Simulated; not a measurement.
# AlIr: structure types compared, part 4 of 4

Which of 2 starting structures gives the lowest energy for AlIr? Each is relaxed alike.

DFT PBE, scalar-relativistic, plane waves, PAW. Earlier steps stand in the parts before.

**8. Relaxing cell and atoms (candidate B)**

File input.yaml:

```yaml
crystal:
  lattice:
    - [3.7888100876, 0.0, 0.0]
    - [-1.8944050438, 3.281205786, 0.0]
    - [0.0, 0.0, 5.1140288777]
  atoms:
    - { symbol: Al, position: [0.0, 0.0, 0.0] }
    - { symbol: Al, position: [0.0, 0.0, 0.5] }
    - { symbol: Ir, position: [0.3333333333, 0.6666666667, 0.25] }
    - { symbol: Ir, position: [0.6666666667, 0.3333333333, 0.75] }
basis:
  ecutwfc: 420
kpoints:
  mp_grid: { grid: [12, 12, 10] }
hamiltonian:
  xc: pbe
scf:
  occupations: { method: gaussian, width: 0.1 }
output:
  forces: true
  stress: true
  eigenvalues: true
relax:
  adjacent_minimum: "off"
  f_tol: 0.01
  max_steps: 80
  cell: { stress_tol: 0.05 }
```

Started as:

```
$ dft run input.yaml --threads 1 --pin off --max-ram 2560MiB --backend cpu --events-out ev --progress --plain --runs-dir out
```

Log:

```text
Warning: RAYON_NUM_THREADS=1 ignored (pool sized by the plan → 1); use --threads N
Engine: dft, x86_64-unknown-linux-gnu
Pseudopotentials: kind: paw
Pseudopotential: Al, paw, valence charge 3, recommended cutoff 420 eV (normal), Al.paw
Pseudopotential: Ir, paw, valence charge 17, recommended cutoff 420 eV (normal), Ir.paw
Functional definition: PBE
  parameter kappa = 0.804
  parameter beta = 0.06672455060314922
  exchange = pbe_x(kappa = kappa, mu = beta*pi^2/3)
  correlation = pbe_c(beta = beta)
Crystal: 4 atoms, lattice volume = 63.577 Å³
Basis set: ecut = 420 eV, 1253 PW (Γ), exchange–correlation on 54×54×72 points (8 copies of the dense FFT grid, shifted against one another)
Bands: 24, of which v1, the nominal top of the filled ones, is band 20 counted from 1 (19 counted from 0)
Symmetry: 24 space group operations
Space group: P63/mmc (ITA 194), of the structure as read, at distance tolerance 4.0e-5 Å
k-points: 114 of 1440
Non-local potential: Al, projectors of the file, l = 0: 2, l = 1: 2, l = 2: 1
Non-local potential: Ir, projectors of the file, l = 0: 3, l = 1: 2, l = 2: 2, l = 3: 1
PAW form: soft (Blöchl's): semilocal exchange-correlation on the pseudo side does not see the compensation charge
PAW one-centre angular grid: Al, 110 points (default); XC on 64 Gauss nodes
PAW one-centre angular grid: Ir, 590 points (default); XC on 64 Gauss nodes
Initial density: superposition of atomic densities (neutral atoms: chi_scale 0, normalization atom), corrected by the library's trained network
Initial wavefunctions: pseudopotential atomic-orbital guess
Functional: x = pbe(κ = 0.804, μ = 0.2195149727645171), c = pbe(β = 0.06672455060314922)
SCF iter   1: F=—  HF=-24946.709156 eV  |F-HF|=—  |Δ(HF+E_count)|=         —  Δρ=2.80e-3  dr2=1.76e-3  ethr=1.77e-3  ⟨swp⟩=5.3  Hψ=11813  notcnv=0
preconditioner: auto → Kerker (q_TF=auto, 2.526 Å⁻¹)  [metal: Δε(μ)=0.010 eV  Ē_g=5.879 eV  σ=0.100 eV  W_gap=0.05  n_scr=22 (ndim 8)  ℏωp=22.8 eV  f_vac=0.000  D(μ)=1.66/eV (n_scr^D=8)]
SCF iter   2: F=—  HF=-24946.709914 eV  |F-HF|=—  |Δ(HF+E_count)|=   7.58e-4  Δρ=1.64e-3  dr2=6.89e-4  ethr=4.41e-6  ⟨swp⟩=2.6  Hψ=5622  notcnv=0
SCF iter   3: F=—  HF=-24946.710257 eV  |F-HF|=—  |Δ(HF+E_count)|=   3.43e-4  Δρ=1.89e-4  dr2=1.61e-5  ethr=1.72e-6  ⟨swp⟩=2.0  Hψ=4009  notcnv=0
SCF iter   4: F=—  HF=-24946.710290 eV  |F-HF|=—  |Δ(HF+E_count)|=   3.31e-5  Δρ=5.99e-5  dr2=1.81e-6  ethr=4.03e-8  ⟨swp⟩=2.0  Hψ=3966  notcnv=0
SCF iter   5: F=—  HF=-24946.710291 eV  |F-HF|=—  |Δ(HF+E_count)|=   5.76e-7  Δρ=1.96e-5  dr2=2.05e-7  ethr=4.52e-9  ⟨swp⟩=2.0  Hψ=3378  notcnv=0
SCF iter   6: F=-24946.710291 eV  HF=-24946.710291 eV  |F-HF|=1.46e-9  |Δ(HF+E_count)|=   3.36e-8  Δρ=2.99e-6  dr2=5.47e-9  ethr=2.50e-10  ⟨swp⟩=4.1  Hψ=9155  notcnv=0
SCF 1 converged in 6 iterations: F = -24946.710291 eV  dr2 = 5.47e-9
relax step   1: F+E_penalty+E_count = -24946.71029087 eV  Δ(F+E_penalty+E_count) = +0.000e0 eV  max|allowed force component| = 7.055e-17 eV/Å  Δτ_max = 0.0000 Å  P = +0.103 GPa  Ω = 63.577 Å³  (6 SCF iters, dr2 threshold 1.00e-7 eV, accepted)
Crystal: 4 atoms, lattice volume = 63.647 Å³
Initial density: handed on by an earlier stage of this run
Initial wavefunctions: those handed on with the density
iter 1 solved again at ethr=7.06e-7 eV; its pass at ethr=3.10e-3 eV (dr2=2.82e-4 eV) is discarded
SCF iter   1: F=—  HF=-24946.711658 eV  |F-HF|=—  |Δ(HF+E_count)|=         —  Δρ=5.37e-4  dr2=2.47e-4  ethr=7.06e-7  ⟨swp⟩=2.3  Hψ=15861  notcnv=0
preconditioner: auto → Kerker (q_TF=auto, 2.525 Å⁻¹)  [metal: Δε(μ)=0.011 eV  Ē_g=5.869 eV  σ=0.100 eV  W_gap=0.06  n_scr=22 (ndim 8)  ℏωp=22.8 eV  f_vac=0.000  D(μ)=1.62/eV (n_scr^D=8)]
SCF iter   2: F=—  HF=-24946.711652 eV  |F-HF|=—  |Δ(HF+E_count)|=   5.96e-6  Δρ=2.82e-4  dr2=6.86e-5  ethr=6.17e-7  ⟨swp⟩=1.0  Hψ=2736  notcnv=0
SCF iter   3: F=—  HF=-24946.711641 eV  |F-HF|=—  |Δ(HF+E_count)|=   1.03e-5  Δρ=4.79e-5  dr2=9.70e-7  ethr=1.72e-7  ⟨swp⟩=2.1  Hψ=3884  notcnv=0
iter 4 did not close the SCF: its close was put off for the readings that it lacked (scf_convergence_deferred on its scf_iter line)
SCF iter   4: F=-24946.711641 eV  HF=-24946.711641 eV  |F-HF|=2.67e-7  |Δ(HF+E_count)|=   1.98e-8  Δρ=1.80e-5  dr2=3.28e-7  ethr=2.43e-9  ⟨swp⟩=2.0  Hψ=4684  notcnv=0
iter 5 did not close the SCF: its close was put off for the readings that it lacked (scf_convergence_deferred on its scf_iter line)
SCF iter   5: F=-24946.711641 eV  HF=-24946.711641 eV  |F-HF|=1.14e-8  |Δ(HF+E_count)|=   6.01e-8  Δρ=5.08e-6  dr2=1.78e-8  ethr=8.20e-10  ⟨swp⟩=2.2  Hψ=4057  notcnv=0
SCF iter   6: F=-24946.711641 eV  HF=-24946.711641 eV  |F-HF|=5.93e-10  |Δ(HF+E_count)|=   2.26e-9  Δρ=1.20e-6  dr2=1.10e-9  ethr=4.45e-11  ⟨swp⟩=1.3  Hψ=7918  notcnv=0
SCF 2 converged in 6 iterations: F = -24946.711641 eV  dr2 = 1.10e-9
relax step   2: F+E_penalty+E_count = -24946.71164124 eV  Δ(F+E_penalty+E_count) = -1.350e-3 eV  max|allowed force component| = 6.476e-17 eV/Å  Δτ_max = 0.0000 Å  P = -0.175 GPa  Ω = 63.647 Å³  energy of the carried Pulay correction = -3.529e-5 eV  (6 SCF iters, dr2 threshold 4.00e-7 eV, accepted)
Crystal: 4 atoms, lattice volume = 63.558 Å³
iter 1 solved again at ethr=2.19e-7 eV; its pass at ethr=3.10e-3 eV (dr2=8.76e-5 eV) is discarded
SCF iter   1: F=—  HF=-24946.711779 eV  |F-HF|=—  |Δ(HF+E_count)|=         —  Δρ=2.59e-4  dr2=6.23e-5  ethr=2.19e-7  ⟨swp⟩=2.9  Hψ=13540  notcnv=0
preconditioner: auto → Kerker (q_TF=auto, 2.526 Å⁻¹)  [metal: Δε(μ)=0.003 eV  Ē_g=5.871 eV  σ=0.100 eV  W_gap=0.02  n_scr=22 (ndim 8)  ℏωp=22.8 eV  f_vac=0.000  D(μ)=1.61/eV (n_scr^D=8)]
SCF iter   2: F=—  HF=-24946.711798 eV  |F-HF|=—  |Δ(HF+E_count)|=   1.96e-5  Δρ=1.24e-4  dr2=1.44e-5  ethr=1.56e-7  ⟨swp⟩=1.9  Hψ=3818  notcnv=0
SCF iter   3: F=—  HF=-24946.711795 eV  |F-HF|=—  |Δ(HF+E_count)|=   3.26e-6  Δρ=2.23e-5  dr2=5.00e-7  ethr=3.61e-8  ⟨swp⟩=2.1  Hψ=3855  notcnv=0
iter 4 did not close the SCF: its close was put off for the readings that it lacked (scf_convergence_deferred on its scf_iter line)
SCF iter   4: F=-24946.711795 eV  HF=-24946.711795 eV  |F-HF|=9.62e-9  |Δ(HF+E_count)|=   1.31e-7  Δρ=4.86e-6  dr2=2.18e-8  ethr=1.25e-9  ⟨swp⟩=2.3  Hψ=3977  notcnv=0
iter 5 did not close the SCF: its close was put off for the readings that it lacked (scf_convergence_deferred on its scf_iter line)
SCF iter   5: F=-24946.711795 eV  HF=-24946.711795 eV  |F-HF|=6.55e-11  |Δ(HF+E_count)|=   6.73e-9  Δρ=1.17e-6  dr2=9.45e-10  ethr=5.46e-11  ⟨swp⟩=2.5  Hψ=3897  notcnv=0
SCF iter   6: F=-24946.711795 eV  HF=-24946.711795 eV  |F-HF|=1.46e-11  |Δ(HF+E_count)|=  2.91e-11  Δρ=2.72e-7  dr2=5.94e-11  ethr=2.36e-12  ⟨swp⟩=1.0  Hψ=7067  notcnv=0
SCF 3 converged in 6 iterations: F = -24946.711795 eV  dr2 = 5.94e-11
relax step   3: F+E_penalty+E_count = -24946.71179510 eV  Δ(F+E_penalty+E_count) = -1.539e-4 eV  max|allowed force component| = 1.931e-16 eV/Å  Δτ_max = 0.0000 Å  P = +0.022 GPa  Ω = 63.558 Å³  energy of the carried Pulay correction = -5.658e-6 eV  (6 SCF iters, dr2 threshold 3.24e-7 eV, accepted)
Initial wavefunctions: pseudopotential atomic-orbital guess (no wavefunctions were taken with the density)
iter 1 solved again at ethr=8.90e-8 eV; its pass at ethr=3.10e-3 eV (dr2=3.56e-5 eV) is discarded
SCF iter   1: F=—  HF=-24946.711771 eV  |F-HF|=—  |Δ(HF+E_count)|=         —  Δρ=1.45e-5  dr2=2.51e-8  ethr=8.90e-8  ⟨swp⟩=3.1  Hψ=18816  notcnv=0
SCF iter   2: F=—  HF=-24946.711801 eV  |F-HF|=—  |Δ(HF+E_count)|=   3.02e-5  Δρ=7.36e-6  dr2=6.07e-9  ethr=6.28e-11  ⟨swp⟩=2.9  Hψ=5568  notcnv=0
SCF iter   3: F=—  HF=-24946.711801 eV  |F-HF|=—  |Δ(HF+E_count)|=   5.97e-9  Δρ=2.72e-6  dr2=8.28e-10  ethr=1.52e-11  ⟨swp⟩=2.3  Hψ=4261  notcnv=0
iter 4 did not close the SCF: its close was put off for the readings that it lacked (scf_convergence_deferred on its scf_iter line)
SCF iter   4: F=-24946.711801 eV  HF=-24946.711801 eV  |F-HF|=7.28e-12  |Δ(HF+E_count)|=   1.32e-9  Δρ=2.57e-7  dr2=2.43e-11  ethr=2.07e-12  ⟨swp⟩=2.1  Hψ=3909  notcnv=0
iter 5 did not close the SCF: its close was put off for the readings that it lacked (scf_convergence_deferred on its scf_iter line)
SCF iter   5: F=-24946.711801 eV  HF=-24946.711801 eV  |F-HF|=7.28e-12  |Δ(HF+E_count)|=  1.09e-11  Δρ=5.74e-8  dr2=3.10e-12  ethr=1.00e-12  ⟨swp⟩=1.0  Hψ=2736  notcnv=0
iter 6 did not close the SCF: its close was put off for the readings that it lacked (scf_convergence_deferred on its scf_iter line)
SCF iter   6: F=-24946.711801 eV  HF=-24946.711801 eV  |F-HF|=1.46e-11  |Δ(HF+E_count)|=  3.64e-12  Δρ=1.67e-8  dr2=2.78e-13  ethr=1.00e-12  ⟨swp⟩=1.0  Hψ=2736  notcnv=0
iter 7 did not close the SCF: its close was put off for the readings that it lacked (scf_convergence_deferred on its scf_iter line)
SCF iter   7: F=-24946.711801 eV  HF=-24946.711801 eV  |F-HF|=3.64e-12  |Δ(HF+E_count)|=  7.28e-12  Δρ=4.43e-9  dr2=2.08e-14  ethr=1.00e-12  ⟨swp⟩=1.0  Hψ=2736  notcnv=0
SCF iter   8: F=-24946.711801 eV  HF=-24946.711801 eV  |F-HF|=1.09e-11  |Δ(HF+E_count)|=    0.00e0  Δρ=1.08e-9  dr2=1.31e-15  ethr=1.00e-12  ⟨swp⟩=1.0  Hψ=5928  notcnv=0
SCF 4 converged in 8 iterations: F = -24946.711801 eV  dr2 = 1.31e-15
relax step   4: F+E_penalty+E_count = -24946.71180101 eV  Δ(F+E_penalty+E_count) = -5.908e-6 eV  max|allowed force component| = 1.966e-16 eV/Å  Δτ_max = 0.0000 Å  P = +0.022 GPa  Ω = 63.558 Å³  stress off target by 3.47e-2 GPa  SCF on the basis re-selected at this cell (its energy is not comparable with the rows above)  (8 SCF iters)
basis re-selected at this cell: Δ(F+E_penalty+E_count) = -5.908e-6 eV, ΔP = +0.000 GPa vs the last step (what re-selecting the basis moved, of the pressure what is left beyond the Pulay correction that the steps carried, after the strain that the cell walked since its last selection, with what the two solves' SCF thresholds leave and, on support functions, any second-order correction that the steps lacked; it is no measure of the basis error at this ecutwfc). This SCF's stress stands 3.47e-2 GPa from its target on what of the cell is left free (relax.cell.stress_tol is 5.00e-2 GPa) and its largest allowed force component is 1.97e-16 eV/Å (relax.f_tol is 1.00e-2 eV/Å): within both
SCF converged after 8 iterations
Free energy (F): -24946.711801 eV
Harris-Foulkes:  -24946.711801 eV  (|F-HF|=1.09e-11)
Internal energy: -24946.703771 eV  (E = F + TS)
E sigma→0 (E₀):  -24946.707786 eV
Entropy (-TS):   -0.008030 eV (-2.007 meV/atom)
Fermi energy:    14.496127 eV
--- Per-component energies (eV) ---
  E_band       = -446.945561
  E_kinetic    = 1299.766423
  E_local      = -3600.815903  (includes V_loc(G=0)·N_el)
  E_nonlocal   = 169.789939
  E_hartree    = 1408.647177
  E_xc         = -616.230769
  E_vxc        = -658.886544  (∫ρ·V_xc dr)
  E_paw        = -19383.721515  (= ΣΔE_a)
  E_vpaw       = -474.093951  (= ΣTr[D̂ρ^β])
  E_aug_tail   = 0.000124  (compensation charges beyond the density's cutoff)
  E_ewald      = -4224.139245
  E_smearing   = -0.008030  (= −TS)
  E_closure    = 0.000000  (closes the sum)
  Σ components = -24946.711801   (vs F -24946.711801, Δ=0.00e0)
--- Forces (eV/Å), atoms counted from 1 ---
  atom   1  Al     0.00000000     0.00000000     0.00000000
  atom   2  Al     0.00000000     0.00000000     0.00000000
  atom   3  Ir     0.00000000     0.00000000    -0.00000000
  atom   4  Ir     0.00000000    -0.00000000     0.00000000
  max |Σ_I F_I| component: 9.25e-18 eV/Å
--- Stress (GPa, compression-positive) ---
        0.015751      -0.000000      -0.000000
       -0.000000       0.015751      -0.000000
       -0.000000      -0.000000       0.034694
  P = ⅓ Tr σ = 0.0221 GPa (0.221 kbar)
--- Band table (eV; the first three rows and the last of 114) ---
  k-point 0: bands = ["-76.9520", "-76.9494", "-33.9220", "-33.9220", "-33.9039", "-33.9039", "-33.8891", "-33.8243", "4.4115", "8.6026", "10.8383", "10.8383", "11.2560", "11.6736", "11.6736", "11.8444", "11.8444", "12.4145", "12.8745", "12.8745", "14.9731", "20.3992", "20.4212", "20.4212"]
  k-point 1: bands = ["-76.9519", "-76.9494", "-33.9216", "-33.9216", "-33.9043", "-33.9043", "-33.8876", "-33.8259", "4.4769", "8.4046", "10.8044", "10.8044", "11.2850", "11.7359", "11.7359", "11.7681", "11.7681", "12.3919", "12.9523", "12.9523", "15.2632", "20.3459", "20.3459", "20.3879"]
  k-point 2: bands = ["-76.9517", "-76.9496", "-33.9203", "-33.9203", "-33.9056", "-33.9056", "-33.8830", "-33.8306", "4.6718", "7.9017", "10.7471", "10.7471", "11.3722", "11.5007", "11.5007", "12.0020", "12.0020", "12.3237", "13.0860", "13.0860", "16.0352", "20.2047", "20.2047", "20.3611"]
  k-point 113: bands = ["-76.9505", "-76.9505", "-33.9278", "-33.9278", "-33.9221", "-33.9221", "-33.8487", "-33.8487", "8.2792", "8.2792", "9.6527", "9.6527", "11.5289", "11.5289", "11.9262", "11.9262", "12.8388", "12.8388", "13.7737", "13.7737", "14.6672", "14.6672", "15.8397", "15.8397"]
--- Relaxed structure (3 steps of the walk, 3 accepted, 1 SCFs on fresh bases) ---
  F+E_penalty+E_count = -24946.71180101 eV   max|allowed force component| = 1.966e-16 eV/Å   (the final SCF, on the basis selected at the relaxed cell)
  cell:  # Å, volume = 63.5582 Å³
    - [3.8003435158463246, 0.0, -7.922561022521885e-34]
    - [-1.9001717579231623, 3.291194027830387, -2.009211418386861e-19]
    - [-9.871060773725621e-34, -3.1315211191304547e-19, 5.081537641108222]
  atoms:
    - { symbol: Al, position: [1.396641205771651e-34, 1.6019061739444903e-34, 6.963128885757287e-36] }
    - { symbol: Al, position: [1.4143548029093763e-34, 1.3240768367662246e-34, 0.49999999999999994] }
    - { symbol: Ir, position: [0.3333333333333334, 0.666666666666667, 0.24999999999999997] }
    - { symbol: Ir, position: [0.6666666666666669, 0.3333333333333334, 0.7499999999999999] }
```

Wall time 31 s (1 thread of Intel Xeon Platinum 8488C (Sapphire Rapids), shared host); peak memory 0.48 GiB.

The steps of the relaxation:

| step | energy from step 1 (eV/cell) | largest force component (eV/Å) | pressure (GPa) | volume (Å³) |
| --- | --- | --- | --- | --- |
| 1 | 0.0000 | 0.0000 | 0.10 | 63.58 |
| 2 | -0.0014 | 0.0000 | -0.18 | 63.65 |
| 3 | -0.0015 | 0.0000 | 0.02 | 63.56 |
| 4 | -0.0015 | 0.0000 | 0.02 | 63.56 |

Step 1 is the start. Step 4 repeats the geometry before it on a plane-wave basis chosen anew for that cell, so its energy need not be comparable with the rows above.

|  | before | after | change |
| --- | --- | --- | --- |
| a (Å) | 3.789 | 3.800 | +0.3 % |
| b (Å) | 3.789 | 3.800 | +0.3 % |
| c (Å) | 5.114 | 5.082 | -0.6 % |
| volume (Å³/atom) | 15.89 | 15.89 | 0.0 % |
| shortest distance (Å) | 2.534 | 2.535 | +0.1 % |
| space group (0.01 Å) | P6_3/mmc | P6_3/mmc | same |

The run keeps the 24 symmetry operations of the start, so it could not have lowered the symmetry.

**9. A further run, with the input changed**

File input.yaml:

```yaml
crystal:
  lattice:
    - [3.8003435158, 0.0, 0.0]
    - [-1.9001717579, 3.2911940278, 0.0]
    - [0.0, 0.0, 5.0815376411]
  atoms:
    - { symbol: Al, position: [0.0, 0.0, 0.0] }
    - { symbol: Al, position: [0.0, 0.0, 0.5] }
    - { symbol: Ir, position: [0.3333333333, 0.6666666667, 0.25] }
    - { symbol: Ir, position: [0.6666666667, 0.3333333333, 0.75] }
basis:
  ecutwfc: 420
  ecutrho_ratio: 2
kpoints:
  mp_grid: { grid: [12, 12, 10] }
hamiltonian:
  xc: pbe
scf:
  occupations: { method: gaussian, width: 0.1 }
  max_iter: 80
output:
  forces: true
  eigenvalues: true
  stress: true
```

Started as:

```
$ dft run input.yaml --threads 1 --pin off --max-ram 2560MiB --backend cpu --events-out ev --progress --plain --runs-dir out
```

Log, cut to the lines that bear on the results:

```text
Warning: basis.ecutrho_ratio = 2 (ecutrho = 840 eV) is below the records' recommended 1680 eV
settings of this run that can trade accuracy for cost: basis.ecutrho_ratio < 4. Do not mix this run's numbers with those of runs without the same settings; the input reference describes each key
Warning: RAYON_NUM_THREADS=1 ignored (pool sized by the plan → 1); use --threads N
[...]
Pseudopotentials: kind: paw
Pseudopotential: Al, paw, valence charge 3, recommended cutoff 420 eV (normal), Al.paw
[...]
  atom   3  Ir     0.00000000    -0.00000000     0.00000000
  atom   4  Ir     0.00000000     0.00000000     0.00000000
[...]
--- Stress (GPa, compression-positive) ---
        0.019668      -0.000000      -0.000000
       -0.000000       0.019668       0.000000
       -0.000000       0.000000       0.036656
  P = ⅓ Tr σ = 0.0253 GPa (0.253 kbar)
--- Band table (eV; the first three rows and the last of 114) ---
[... band rows left out ...]
[...]
settings of this run that can trade accuracy for cost: basis.ecutrho_ratio < 4. Do not mix this run's numbers with those of runs without the same settings; the input reference describes each key
```

It took 9.2 s on 1 thread of Intel Xeon Platinum 8488C (Sapphire Rapids), shared host; peak memory 0.46 GiB.

**10. A look at that input**

The program finished normally, with warnings (cutoff below recommended). Its log warns: «basis.ecutrho_ratio = 2 (ecutrho = 840 eV) is below the records' recommended 1680 eV»

In the input, basis.ecutrho_ratio is 2. What could go wrong: density grid too coarse. No harm here: the energy lies within 1 meV an atom of the sound run's.

The way back: delete basis.ecutrho_ratio (the default then holds).

```tsv
run	ending	energy change	pressure (GPa)	gap (eV)	force (eV/Å)	cycles	time
step 8	converged	0	0.0	0.00	0.00	-	31 s
altered	converged	-0.2 meV/atom	0.0	0.00	0.00	6	9.2 s
```

Changing the numerical grids hardly moves the energy: -0.2 meV/atom.

**11. Results**

This closing draws on all 4 parts.

Formation energies count from the elements, computed with the same settings in runs not shown here.

| candidate | start | space group at the end | atoms | volume (Å³/atom) | energy above the lowest (meV/atom) | gap on the mesh (eV) | formation energy (eV/atom) |
| --- | --- | --- | --- | --- | --- | --- | --- |
| A | CrB type (Cmcm, No. 63) | Cmcm | 4 | 14.29 | 0.0 | 0.00 | -0.627 |
| B | nickel arsenide type (P6_3/mmc, No. 194) | P6_3/mmc | 4 | 15.89 | 358.1 | 0.00 | -0.269 |

What this shows: A (Cmcm) is lowest, 358 meV/atom under B. Other structures, not tried here, may lie lower. With -0.63 eV/atom the lowest lies under the elements, which doesn't yet make it stable against other compounds of them. The runs treat Ir without spin-orbit coupling. Where forces pass 15 eV/Å atoms stand far too close, the PAW spheres overlap strongly and those numbers are rough.
